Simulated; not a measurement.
# Ba2Al3C: a trial structure relaxed, part 2 of 3

Aim: relax Ba2Al3C from this start, LaAl3Pd2 type (P6/mmm, No. 191), and see where it ends.

DFT r2SCAN, scalar-relativistic, plane waves, PAW. Earlier steps stand in the parts before.

## Step 3: Rough relaxation on the coarse mesh

Contents of input.yaml:

```yaml
crystal:
  lattice:
    - [5.7765126342, 0.0, 0.0]
    - [-2.888256317, 5.0026066865, 0.0]
    - [0.0, 0.0, 4.4325988497]
  atoms:
    - { symbol: Ba, position: [0.3333333333, 0.6666666667, 0.0] }
    - { symbol: Ba, position: [0.6666666667, 0.3333333333, 0.0] }
    - { symbol: Al, position: [0.5, 0.0, 0.5] }
    - { symbol: Al, position: [0.5, 0.5, 0.5] }
    - { symbol: Al, position: [0.0, 0.5, 0.5] }
    - { symbol: C, position: [0.0, 0.0, 0.0] }
basis:
  ecutwfc: 500
kpoints:
  mp_grid: { grid: [3, 3, 4] }
hamiltonian:
  xc: r2scan
scf:
  occupations: { method: gaussian, width: 0.1 }
  lower_state_search: "off"
output:
  forces: true
  stress: true
  eigenvalues: true
relax:
  adjacent_minimum: "off"
  f_tol: 0.04
  max_steps: 70
  cell: { stress_tol: 0.4 }
```

Launch:

```bash
$ dft run input.yaml --threads 1 --pin off --max-ram 2560MiB --backend cpu --events-out ev --progress --plain --runs-dir out
```

Standard output:

```text
Warning: RAYON_NUM_THREADS=1 ignored (pool sized by the plan → 1); use --threads N
Engine: dft, aarch64-unknown-linux-gnu
Pseudopotentials: kind: paw
Pseudopotential: Ba, paw, valence charge 10, recommended cutoff 500 eV (meta_gga), Ba.paw
Pseudopotential: Al, paw, valence charge 3, recommended cutoff 500 eV (meta_gga), Al.paw
Pseudopotential: C, paw, valence charge 4, recommended cutoff 500 eV (meta_gga), C.paw
Functional definition: r2SCAN
  parameter k0 = 0.174
  parameter k1 = 0.065
  parameter a1 = 4.9479
  exchange = r2scan_x(k0 = k0, k1 = k1, a1 = a1)
  correlation = r2scan_c
Crystal: 6 atoms, lattice volume = 128.092 Å³
Basis set: ecut = 500 eV, 3233 PW (Γ), exchange–correlation on 180×180×144 points (64 copies of the dense FFT grid, shifted against one another)
Bands: 23, of which v1, the nominal top of the filled ones, is band 17 counted from 1 (16 counted from 0)
Symmetry: 24 space group operations
Space group: P6/mmm (ITA 191), of the structure as read, at distance tolerance 5.0e-5 Å
k-points: 9 of 36
Non-local potential: Ba, projectors of the file, l = 0: 3, l = 1: 2, l = 2: 2, l = 3: 2
Non-local potential: Al, projectors of the file, l = 0: 2, l = 1: 2, l = 2: 1
Non-local potential: C, projectors of the file, l = 0: 2, l = 1: 2, l = 2: 1
PAW form: soft (Blöchl's): semilocal exchange-correlation on the pseudo side does not see the compensation charge
PAW frozen core: Ba, regenerated for the run's functional (the file was generated under x = pbe(κ = 0.804, μ = 0.2195149727645171), c = pbe(β = 0.06672455060314922))
PAW frozen core: Al, regenerated for the run's functional (the file was generated under x = pbe(κ = 0.804, μ = 0.2195149727645171), c = pbe(β = 0.06672455060314922))
PAW frozen core: C, regenerated for the run's functional (the file was generated under x = pbe(κ = 0.804, μ = 0.2195149727645171), c = pbe(β = 0.06672455060314922))
PAW one-centre angular grid: Ba, 302 points (default); XC on 160 Gauss nodes
PAW one-centre angular grid: Al, 302 points (default); XC on 160 Gauss nodes
PAW one-centre angular grid: C, 302 points (default); XC on 239 of its mesh's 2573 points in the sphere
Initial density: superposition of atomic densities (neutral atoms: chi_scale 0, normalization atom), corrected by the library's trained network
Initial wavefunctions: pseudopotential atomic-orbital guess
Functional: x = r2scan, c = r2scan; τ floored in thin density (d = 2e-4 eV/Å³)
SCF iter   1: F=-13789.043722 eV  HF=-13788.988901 eV  |F-HF|=5.48e-2  |Δ(HF+E_count)|=         —  Δρ=9.30e-3  dr2=2.31e-1  dr2_τ=4.50e-2  ethr=1.77e-3  ⟨swp⟩=8.2  Hψ=1385  notcnv=0
preconditioner: auto → Resta (q_TF=auto, 2.176 Å⁻¹)  ε∞=4.5  [insulator: Δε(μ)=0.117 eV  Ē_g=9.402 eV  σ=0.100 eV  W_gap=0.58  n_scr=26 (ndim 8)  ℏωp=17.7 eV  f_vac=0.002  D(μ)=2.75/eV (n_scr^D=20)  ε∞_Penn≈4.5]
SCF iter   2: F=-13789.093710 eV  HF=-13789.227801 eV  |F-HF|=1.34e-1  |Δ(HF+E_count)|=   2.39e-1  Δρ=8.90e-3  dr2=1.81e-1  dr2_τ=1.48e-2  ethr=7.00e-4  ⟨swp⟩=2.3  Hψ=490  notcnv=0  defer=11
preconditioner: auto → Kerker (q_TF=auto, 2.176 Å⁻¹)  [metal: Δε(μ)=0.074 eV  Ē_g=9.390 eV  σ=0.100 eV  W_gap=0.38  n_scr=26 (ndim 8)  ℏωp=17.7 eV  f_vac=0.000  D(μ)=3.73/eV (n_scr^D=26)]
SCF iter   3: F=-13789.215357 eV  HF=-13789.214094 eV  |F-HF|=1.26e-3  |Δ(HF+E_count)|=   1.37e-2  Δρ=4.15e-3  dr2=1.76e-2  dr2_τ=7.47e-4  ethr=5.48e-4  ⟨swp⟩=1.9  Hψ=273  notcnv=0  defer=11
SCF iter   4: F=-13789.218938 eV  HF=-13789.218484 eV  |F-HF|=4.54e-4  |Δ(HF+E_count)|=   4.39e-3  Δρ=1.24e-3  dr2=1.63e-3  dr2_τ=8.34e-5  ethr=5.33e-5  ⟨swp⟩=2.4  Hψ=368  notcnv=0  defer=11
SCF iter   5: F=-13789.219288 eV  HF=-13789.219250 eV  |F-HF|=3.87e-5  |Δ(HF+E_count)|=   7.66e-4  Δρ=3.12e-4  dr2=1.62e-4  dr2_τ=1.80e-6  ethr=4.93e-6  ⟨swp⟩=2.7  Hψ=364  notcnv=0  defer=11
SCF iter   6: F=-13789.219332 eV  HF=-13789.219329 eV  |F-HF|=3.18e-6  |Δ(HF+E_count)|=   7.93e-5  Δρ=6.02e-5  dr2=8.39e-6  dr2_τ=2.61e-7  ethr=4.90e-7  ⟨swp⟩=2.0  Hψ=358  notcnv=0  defer=11
SCF iter   7: F=-13789.219324 eV  HF=-13789.219324 eV  |F-HF|=2.41e-7  |Δ(HF+E_count)|=   5.15e-6  Δρ=2.50e-5  dr2=1.50e-6  dr2_τ=1.56e-8  ethr=2.54e-8  ⟨swp⟩=2.0  Hψ=319  notcnv=0  defer=11
SCF iter   8: F=-13789.219325 eV  HF=-13789.219325 eV  |F-HF|=1.79e-8  |Δ(HF+E_count)|=   5.99e-7  Δρ=6.46e-6  dr2=8.34e-8  dr2_τ=1.04e-9  ethr=3.03e-10  ⟨swp⟩=7.8  Hψ=1119  notcnv=0
SCF 1 converged in 8 iterations: F = -13789.219325 eV  dr2 = 8.34e-8
relax step   1: F+E_penalty+E_count = -13789.21932452 eV  Δ(F+E_penalty+E_count) = +0.000e0 eV  max|allowed force component| = 1.542e-17 eV/Å  Δτ_max = 0.0000 Å  P = +17.867 GPa  Ω = 128.092 Å³  (8 SCF iters, dr2 threshold 1.00e-7 eV, accepted)
Crystal: 6 atoms, lattice volume = 134.711 Å³
Basis set: ecut = 500 eV, 3413 PW (Γ), exchange–correlation on 180×180×144 points (64 copies of the dense FFT grid, shifted against one another)
Initial density: handed on by an earlier stage of this run
Initial wavefunctions: those handed on with the density
iter 1 solved again at ethr=2.19e-3 eV; its pass at ethr=3.10e-3 eV (dr2=7.24e-1 eV) is discarded
SCF iter   1: F=-13790.380870 eV  HF=-13790.920703 eV  |F-HF|=5.40e-1  |Δ(HF+E_count)|=         —  Δρ=1.31e-2  dr2=7.27e-1  dr2_τ=2.91e-2  ethr=2.19e-3  ⟨swp⟩=1.0  Hψ=1347  notcnv=0
preconditioner: auto → Kerker (q_TF=auto, 2.158 Å⁻¹)  [metal: Δε(μ)=0.082 eV  Ē_g=9.305 eV  σ=0.100 eV  W_gap=0.42  n_scr=20 (ndim 8)  ℏωp=17.2 eV  f_vac=0.000  D(μ)=2.91/eV (n_scr^D=20)]
SCF iter   2: F=-13790.800140 eV  HF=-13790.954423 eV  |F-HF|=1.54e-1  |Δ(HF+E_count)|=   3.37e-2  Δρ=9.13e-3  dr2=1.94e-1  dr2_τ=4.08e-2  ethr=2.19e-3  ⟨swp⟩=2.0  Hψ=371  notcnv=0
SCF iter   3: F=-13790.926911 eV  HF=-13790.935785 eV  |F-HF|=8.87e-3  |Δ(HF+E_count)|=   1.86e-2  Δρ=2.35e-3  dr2=1.71e-2  dr2_τ=1.11e-4  ethr=5.88e-4  ⟨swp⟩=1.9  Hψ=341  notcnv=0  defer=2
SCF iter   4: F=-13790.931452 eV  HF=-13790.932768 eV  |F-HF|=1.32e-3  |Δ(HF+E_count)|=   3.02e-3  Δρ=6.72e-4  dr2=2.15e-3  dr2_τ=1.15e-4  ethr=5.19e-5  ⟨swp⟩=2.3  Hψ=320  notcnv=0  defer=3
SCF iter   5: F=-13790.932768 eV  HF=-13790.932798 eV  |F-HF|=3.05e-5  |Δ(HF+E_count)|=   3.04e-5  Δρ=2.15e-4  dr2=1.78e-4  dr2_τ=7.87e-7  ethr=6.52e-6  ⟨swp⟩=1.9  Hψ=266  notcnv=0  defer=3
SCF iter   6: F=-13790.932811 eV  HF=-13790.932812 eV  |F-HF|=1.36e-6  |Δ(HF+E_count)|=   1.36e-5  Δρ=6.04e-5  dr2=1.36e-5  dr2_τ=2.01e-7  ethr=5.38e-7  ⟨swp⟩=2.0  Hψ=279  notcnv=0  defer=3
SCF iter   7: F=-13790.932814 eV  HF=-13790.932814 eV  |F-HF|=3.96e-8  |Δ(HF+E_count)|=   2.29e-6  Δρ=2.08e-5  dr2=9.90e-7  dr2_τ=2.58e-8  ethr=4.13e-8  ⟨swp⟩=2.0  Hψ=274  notcnv=0  defer=3
SCF iter   8: F=-13790.932815 eV  HF=-13790.932815 eV  |F-HF|=2.20e-8  |Δ(HF+E_count)|=   4.33e-7  Δρ=4.61e-6  dr2=4.02e-8  dr2_τ=4.81e-10  ethr=1.82e-9  ⟨swp⟩=7.8  Hψ=1023  notcnv=0
SCF 2 converged in 8 iterations: F = -13790.932815 eV  dr2 = 4.02e-8
relax step   2: F+E_penalty+E_count = -13790.93281462 eV  Δ(F+E_penalty+E_count) = -1.713e0 eV  max|allowed force component| = 3.238e-17 eV/Å  Δτ_max = 0.0000 Å  P = +12.554 GPa  Ω = 134.711 Å³  energy of the carried Pulay correction = -2.334e-4 eV  (8 SCF iters, dr2 threshold 6.00e-7 eV, accepted)
Crystal: 6 atoms, lattice volume = 140.093 Å³
Basis set: ecut = 500 eV, 3557 PW (Γ), exchange–correlation on 180×180×144 points (64 copies of the dense FFT grid, shifted against one another)
iter 1 solved again at ethr=2.10e-3 eV; its pass at ethr=3.10e-3 eV (dr2=6.94e-1 eV) is discarded
SCF iter   1: F=-13791.658268 eV  HF=-13792.187147 eV  |F-HF|=5.29e-1  |Δ(HF+E_count)|=         —  Δρ=1.21e-2  dr2=6.96e-1  dr2_τ=2.50e-2  ethr=2.10e-3  ⟨swp⟩=1.0  Hψ=1481  notcnv=0
preconditioner: auto → Resta (q_TF=auto, 2.144 Å⁻¹)  ε∞=4.3  [insulator: Δε(μ)=0.161 eV  Ē_g=9.242 eV  σ=0.100 eV  W_gap=0.65  n_scr=20 (ndim 8)  ℏωp=16.9 eV  f_vac=0.000  D(μ)=1.93/eV (n_scr^D=8)  ε∞_Penn≈4.3]
SCF iter   2: F=-13791.445780 eV  HF=-13792.276361 eV  |F-HF|=8.31e-1  |Δ(HF+E_count)|=   8.92e-2  Δρ=1.69e-2  dr2=9.67e-1  dr2_τ=7.87e-2  ethr=2.10e-3  ⟨swp⟩=2.4  Hψ=378  notcnv=0
preconditioner: auto → Kerker (q_TF=auto, 2.144 Å⁻¹)  [metal: Δε(μ)=0.044 eV  Ē_g=9.318 eV  σ=0.100 eV  W_gap=0.24  n_scr=20 (ndim 8)  ℏωp=16.9 eV  f_vac=0.000  D(μ)=6.18/eV (n_scr^D=46)]
SCF iter   3: F=-13792.162919 eV  HF=-13792.187058 eV  |F-HF|=2.41e-2  |Δ(HF+E_count)|=   8.93e-2  Δρ=3.97e-3  dr2=3.53e-2  dr2_τ=1.66e-4  ethr=2.10e-3  ⟨swp⟩=2.0  Hψ=331  notcnv=0  defer=2
SCF iter   4: F=-13792.180406 eV  HF=-13792.180857 eV  |F-HF|=4.51e-4  |Δ(HF+E_count)|=   6.20e-3  Δρ=9.27e-4  dr2=1.54e-3  dr2_τ=4.18e-4  ethr=1.07e-4  ⟨swp⟩=2.0  Hψ=342  notcnv=0  defer=5
SCF iter   5: F=-13792.180955 eV  HF=-13792.181055 eV  |F-HF|=9.98e-5  |Δ(HF+E_count)|=   1.98e-4  Δρ=4.02e-4  dr2=3.58e-4  dr2_τ=7.93e-6  ethr=4.68e-6  ⟨swp⟩=2.1  Hψ=363  notcnv=0  defer=5
SCF iter   6: F=-13792.181041 eV  HF=-13792.181046 eV  |F-HF|=4.99e-6  |Δ(HF+E_count)|=   8.89e-6  Δρ=7.58e-5  dr2=2.39e-5  dr2_τ=3.65e-7  ethr=1.08e-6  ⟨swp⟩=2.1  Hψ=345  notcnv=0  defer=6
SCF iter   7: F=-13792.181047 eV  HF=-13792.181047 eV  |F-HF|=7.23e-8  |Δ(HF+E_count)|=   6.35e-7  Δρ=2.85e-5  dr2=2.80e-6  dr2_τ=1.66e-8  ethr=7.25e-8  ⟨swp⟩=2.1  Hψ=299  notcnv=0  defer=6
SCF iter   8: F=-13792.181047 eV  HF=-13792.181047 eV  |F-HF|=1.03e-7  |Δ(HF+E_count)|=   6.38e-7  Δρ=1.36e-5  dr2=4.22e-7  dr2_τ=4.34e-9  ethr=1.82e-9  ⟨swp⟩=9.1  Hψ=1166  notcnv=0
SCF 3 converged in 8 iterations: F = -13792.181047 eV  dr2 = 4.22e-7
relax step   3: F+E_penalty+E_count = -13792.18104722 eV  Δ(F+E_penalty+E_count) = -1.248e0 eV  max|allowed force component| = 3.084e-17 eV/Å  Δτ_max = 0.0000 Å  P = +8.591 GPa  Ω = 140.093 Å³  energy of the carried Pulay correction = -4.265e-4 eV  (8 SCF iters, dr2 threshold 6.00e-7 eV, accepted)
[... from here on, the SCF cycles and remarks between the steps are left out ...]
relax step   4: F+E_penalty+E_count = -13793.19690589 eV  Δ(F+E_penalty+E_count) = -1.016e0 eV  max|allowed force component| = 5.243e-17 eV/Å  Δτ_max = 0.0000 Å  P = +5.767 GPa  Ω = 144.868 Å³  energy of the carried Pulay correction = -6.006e-4 eV  (7 SCF iters, dr2 threshold 6.00e-7 eV, accepted)
relax step   5: F+E_penalty+E_count = -13793.99965841 eV  Δ(F+E_penalty+E_count) = -8.028e-1 eV  max|allowed force component| = 7.710e-17 eV/Å  Δτ_max = 0.0000 Å  P = +4.424 GPa  Ω = 147.564 Å³  energy of the carried Pulay correction = -7.195e-4 eV  (8 SCF iters, dr2 threshold 6.00e-7 eV, accepted)
relax step   6: F+E_penalty+E_count = -13794.68478941 eV  Δ(F+E_penalty+E_count) = -6.851e-1 eV  max|allowed force component| = 4.626e-17 eV/Å  Δτ_max = 0.0000 Å  P = +3.455 GPa  Ω = 150.278 Å³  energy of the carried Pulay correction = -8.389e-4 eV  (8 SCF iters, dr2 threshold 6.00e-7 eV, accepted)
relax step   7: F+E_penalty+E_count = -13795.24930095 eV  Δ(F+E_penalty+E_count) = -5.645e-1 eV  max|allowed force component| = 3.161e-17 eV/Å  Δτ_max = 0.0000 Å  P = +2.774 GPa  Ω = 151.882 Å³  energy of the carried Pulay correction = -9.315e-4 eV  (8 SCF iters, dr2 threshold 6.00e-7 eV, accepted)
relax step   8: F+E_penalty+E_count = -13795.63310484 eV  Δ(F+E_penalty+E_count) = -3.838e-1 eV  max|allowed force component| = 1.503e-17 eV/Å  Δτ_max = 0.0000 Å  P = +2.453 GPa  Ω = 154.369 Å³  energy of the carried Pulay correction = -1.045e-3 eV  (9 SCF iters, dr2 threshold 6.00e-7 eV, accepted)
relax step   9: F+E_penalty+E_count = -13795.90244182 eV  Δ(F+E_penalty+E_count) = -2.693e-1 eV  max|allowed force component| = 9.252e-18 eV/Å  Δτ_max = 0.0000 Å  P = +1.347 GPa  Ω = 158.906 Å³  energy of the carried Pulay correction = -1.207e-3 eV  (7 SCF iters, dr2 threshold 6.00e-7 eV, accepted)
relax step  10: F+E_penalty+E_count = -13796.05622649 eV  Δ(F+E_penalty+E_count) = -1.538e-1 eV  max|allowed force component| = 6.397e-18 eV/Å  Δτ_max = 0.0000 Å  P = +1.131 GPa  Ω = 161.419 Å³  energy of the carried Pulay correction = -1.321e-3 eV  (8 SCF iters, dr2 threshold 6.00e-7 eV, accepted)
relax step  11: F+E_penalty+E_count = -13796.11068809 eV  Δ(F+E_penalty+E_count) = -5.446e-2 eV  max|allowed force component| = 2.024e-18 eV/Å  Δτ_max = 0.0000 Å  P = -0.247 GPa  Ω = 167.286 Å³  energy of the carried Pulay correction = -1.510e-3 eV  (8 SCF iters, dr2 threshold 6.00e-7 eV, accepted)
relax step  12: F+E_penalty+E_count = -13796.29376778 eV  Δ(F+E_penalty+E_count) = -1.831e-1 eV  max|allowed force component| = 1.542e-18 eV/Å  Δτ_max = 0.0000 Å  P = +0.475 GPa  Ω = 167.286 Å³  stress off target by 1.99e0 GPa  SCF on the basis re-selected at this cell (its energy is not comparable with the rows above)  (8 SCF iters)
relax step  13: F+E_penalty+E_count = -13796.32081958 eV  Δ(F+E_penalty+E_count) = -2.705e-2 eV  max|allowed force component| = 1.484e-17 eV/Å  Δτ_max = 0.0000 Å  P = +0.282 GPa  Ω = 169.361 Å³  energy of the carried Pulay correction = -6.387e-5 eV  (7 SCF iters, dr2 threshold 6.00e-7 eV, accepted)
relax step  14: F+E_penalty+E_count = -13796.32231774 eV  Δ(F+E_penalty+E_count) = -1.498e-3 eV  max|allowed force component| = 3.469e-18 eV/Å  Δτ_max = 0.0000 Å  P = +0.002 GPa  Ω = 170.776 Å³  energy of the carried Pulay correction = -1.067e-4 eV  (7 SCF iters, dr2 threshold 4.24e-7 eV, accepted)
iter 1 solved again at ethr=1.63e-6 eV; its pass at ethr=3.10e-3 eV (dr2=5.39e-4 eV) is discarded
SCF iter   1: F=-13796.322417 eV  HF=-13796.322416 eV  |F-HF|=1.01e-6  |Δ(HF+E_count)|=         —  Δρ=1.36e-5  dr2=1.46e-7  dr2_τ=5.32e-8  ethr=1.63e-6  ⟨swp⟩=2.7  Hψ=1969  notcnv=0
eigensolver tolerance schedule: the retry pair's looser diagonalisation over-reported the residual by 3687.95 of it (diagonalisation noise at an unbounded share of the residual, at the tolerance the schedule requests for it); recorded, not acted on — ethr = c·dr2/N_el stays at c = 1.0e-1
preconditioner: auto → Kerker (q_TF=auto, 2.074 Å⁻¹)  [metal: Δε(μ)=0.021 eV  Ē_g=8.435 eV  σ=0.100 eV  W_gap=0.12  n_scr=22 (ndim 8)  ℏωp=14.3 eV  f_vac=0.000  D(μ)=7.74/eV (n_scr^D=72)]
SCF iter   2: F=-13796.322406 eV  HF=-13796.322405 eV  |F-HF|=2.18e-7  |Δ(HF+E_count)|=   1.09e-5  Δρ=7.65e-6  dr2=9.44e-8  dr2_τ=1.69e-8  ethr=4.43e-10  ⟨swp⟩=3.2  Hψ=440  notcnv=0
SCF iter   3: F=-13796.322406 eV  HF=-13796.322406 eV  |F-HF|=1.06e-7  |Δ(HF+E_count)|=   1.67e-7  Δρ=4.83e-6  dr2=2.13e-8  dr2_τ=5.33e-9  ethr=2.86e-10  ⟨swp⟩=1.7  Hψ=225  notcnv=0
SCF iter   4: F=-13796.322406 eV  HF=-13796.322406 eV  |F-HF|=6.31e-9  |Δ(HF+E_count)|=   1.05e-7  Δρ=1.31e-6  dr2=3.58e-9  dr2_τ=2.44e-10  ethr=1.16e-11  ⟨swp⟩=4.6  Hψ=1039  notcnv=0
SCF 15 converged in 4 iterations: F = -13796.322406 eV  dr2 = 3.58e-9
relax step  15: F+E_penalty+E_count = -13796.32240578 eV  Δ(F+E_penalty+E_count) = -8.803e-5 eV  max|allowed force component| = 3.469e-18 eV/Å  Δτ_max = 0.0000 Å  P = +0.001 GPa  Ω = 170.776 Å³  stress off target by 7.71e-4 GPa  SCF on the basis re-selected at this cell (its energy is not comparable with the rows above)  (4 SCF iters)
basis re-selected at this cell: Δ(F+E_penalty+E_count) = -8.803e-5 eV, ΔP = -0.001 GPa vs the last step (what re-selecting the basis moved, of the pressure what is left beyond the Pulay correction that the steps carried, after the strain that the cell walked since its last selection, with what the two solves' SCF thresholds leave and, on support functions, any second-order correction that the steps lacked; it is no measure of the basis error at this ecutwfc). This SCF's stress stands 7.71e-4 GPa from its target on what of the cell is left free (relax.cell.stress_tol is 4.00e-1 GPa) and its largest allowed force component is 3.47e-18 eV/Å (relax.f_tol is 4.00e-2 eV/Å): within both
SCF converged after 4 iterations
Free energy (F): -13796.322406 eV
Harris-Foulkes:  -13796.322406 eV  (|F-HF|=6.31e-9)
Internal energy: -13796.283703 eV  (E = F + TS)
E sigma→0 (E₀):  -13796.303054 eV
Entropy (-TS):   -0.038703 eV (-6.450 meV/atom)
Fermi energy:    6.142247 eV
--- Per-component energies (eV) ---
  E_band       = -133.453732
  E_kinetic    = 479.610596
  E_local      = -1028.786041  (includes V_loc(G=0)·N_el)
  E_nonlocal   = 170.580952
  E_hartree    = 376.565065
  E_xc         = -464.400162
  E_vxc        = -442.517445  (∫ρ·V_xc dr)
  E_paw        = -12022.437569  (= ΣΔE_a)
  E_vpaw       = -86.107990  (= ΣTr[D̂ρ^β])
  E_aug_tail   = -0.000002  (compensation charges beyond the density's cutoff)
  E_vtau       = 20.635363  (kinetic-family band-sum trace: ∫τ·v_τ [+ j·A + Jᵃ·Aᵃ] dr)
  E_ewald      = -1307.352277
  E_core_change = -0.064266  (= ΣΔE_core)
  E_smearing   = -0.038703  (= −TS)
  E_closure    = 0.000000  (closes the sum)
  Σ components = -13796.322406   (vs F -13796.322406, Δ=0.00e0)
--- Forces (eV/Å), atoms counted from 1 ---
  atom   1  Ba     0.00000000    -0.00000000    -0.00000000
  atom   2  Ba    -0.00000000     0.00000000     0.00000000
  atom   3  Al    -0.00000000     0.00000000     0.00000000
  atom   4  Al    -0.00000000    -0.00000000     0.00000000
  atom   5  Al     0.00000000    -0.00000000     0.00000000
  atom   6  C     -0.00000000    -0.00000000     0.00000000
  max |Σ_I F_I| component: 5.78e-19 eV/Å
--- Stress (GPa, compression-positive) ---
        0.000623       0.000000      -0.000000
        0.000000       0.000623       0.000000
       -0.000000       0.000000       0.000771
  P = ⅓ Tr σ = 0.0007 GPa (0.007 kbar)
--- Band table (eV; the first three rows and the last of 9) ---
  k-point 0: bands = ["-23.2502", "-22.2389", "-8.9580", "-8.9580", "-8.0523", "-7.1074", "-6.5944", "-6.5944", "-2.5409", "-1.8231", "3.0422", "4.5410", "5.1479", "5.1479", "5.3499", "5.3499", "6.3461", "6.3461", "6.9188", "6.9188", "7.1892", "8.8901", "9.5603"]
  k-point 1: bands = ["-23.2501", "-22.2389", "-8.9576", "-8.9576", "-8.0690", "-7.1108", "-6.5942", "-6.5942", "-2.4945", "-1.7340", "3.1540", "4.0634", "4.8735", "4.8735", "5.4283", "5.4283", "6.1379", "6.1379", "6.7326", "7.6750", "7.6750", "9.5351", "9.6598"]
  k-point 2: bands = ["-23.2500", "-22.2389", "-8.9572", "-8.9572", "-8.0855", "-7.1143", "-6.5940", "-6.5940", "-2.4559", "-1.6266", "3.2756", "3.6224", "4.6809", "4.6809", "5.5722", "5.5722", "5.8817", "5.8817", "6.5187", "8.9633", "9.1471", "9.1471", "9.3979"]
  k-point 8: bands = ["-22.7743", "-22.7743", "-9.3877", "-7.7540", "-7.7540", "-7.6188", "-7.6188", "-5.9851", "-2.1667", "0.0057", "0.0057", "2.3168", "5.0833", "5.0833", "6.1334", "6.1334", "6.4080", "6.8712", "6.8712", "8.0876", "8.1486", "8.2011", "8.9036"]
--- Relaxed structure (13 steps of the walk, 13 accepted, 2 SCFs on fresh bases) ---
  F+E_penalty+E_count = -13796.32240578 eV   max|allowed force component| = 3.469e-18 eV/Å   (the final SCF, on the basis selected at the relaxed cell)
  cell:  # Å, volume = 170.7762 Å³
    - [5.387049262375553, -5.384265063367157e-11, 4.9736096417804185e-28]
    - [-2.6935246311411474, 4.665321512682371, -4.309516597324635e-17]
    - [-2.258035746753855e-33, -3.818480945844788e-17, 6.795082144373219]
  atoms:
    - { symbol: Ba, position: [0.3333333333333333, 0.6666666666666669, 7.703719777548943e-34] }
    - { symbol: Ba, position: [0.6666666666666666, 0.3333333333333333, 0.0] }
    - { symbol: Al, position: [0.5, 4.371167638979046e-29, 0.5] }
    - { symbol: Al, position: [0.5, 0.5000000000000001, 0.5] }
    - { symbol: Al, position: [-2.5709371010319062e-17, 0.5, 0.5] }
    - { symbol: C, position: [1.8785937633338282e-36, -2.0455998277406624e-36, -6.411778317168937e-37] }
```

It took 2.3 min on 1 thread of Arm Neoverse V1, shared host; peak memory 0.76 GiB.

Step by step:

```
step  energy from step 1 (eV/cell)  largest force component (eV/Å)  pressure (GPa)  volume (Å³)
   1                        0.0000                          0.0000           17.87       128.09
   2                       -1.7135                          0.0000           12.55       134.71
   3                       -2.9617                          0.0000            8.59       140.09
   4                       -3.9776                          0.0000            5.77       144.87
   5                       -4.7803                          0.0000            4.42       147.56
   6                       -5.4655                          0.0000            3.46       150.28
   7                       -6.0300                          0.0000            2.77       151.88
   8                       -6.4138                          0.0000            2.45       154.37
   9                       -6.6831                          0.0000            1.35       158.91
  10                       -6.8369                          0.0000            1.13       161.42
  11                       -6.8914                          0.0000           -0.25       167.29
  12                       -7.0744                          0.0000            0.47       167.29
  13                       -7.1015                          0.0000            0.28       169.36
  14                       -7.1030                          0.0000            0.00       170.78
  15                       -7.1031                          0.0000            0.00       170.78
```

Step 1 is the start. Steps 12, 15 each repeat the geometry before them on a plane-wave basis chosen anew, so the energy can jump there without any move.

|  | before | after | change |
| --- | --- | --- | --- |
| a (Å) | 5.777 | 5.387 | -6.7 % |
| b (Å) | 5.777 | 5.387 | -6.7 % |
| c (Å) | 4.433 | 6.795 | +53.3 % |
| volume (Å³/atom) | 21.35 | 28.46 | +33.3 % |
| shortest distance (Å) | 2.774 | 2.694 | -2.9 % |
| space group (0.01 Å) | P6/mmm | P6/mmm | same |

The run keeps the 24 symmetry operations of the start, so it could not have lowered the symmetry.

(Part 2 of 3 ends here.)
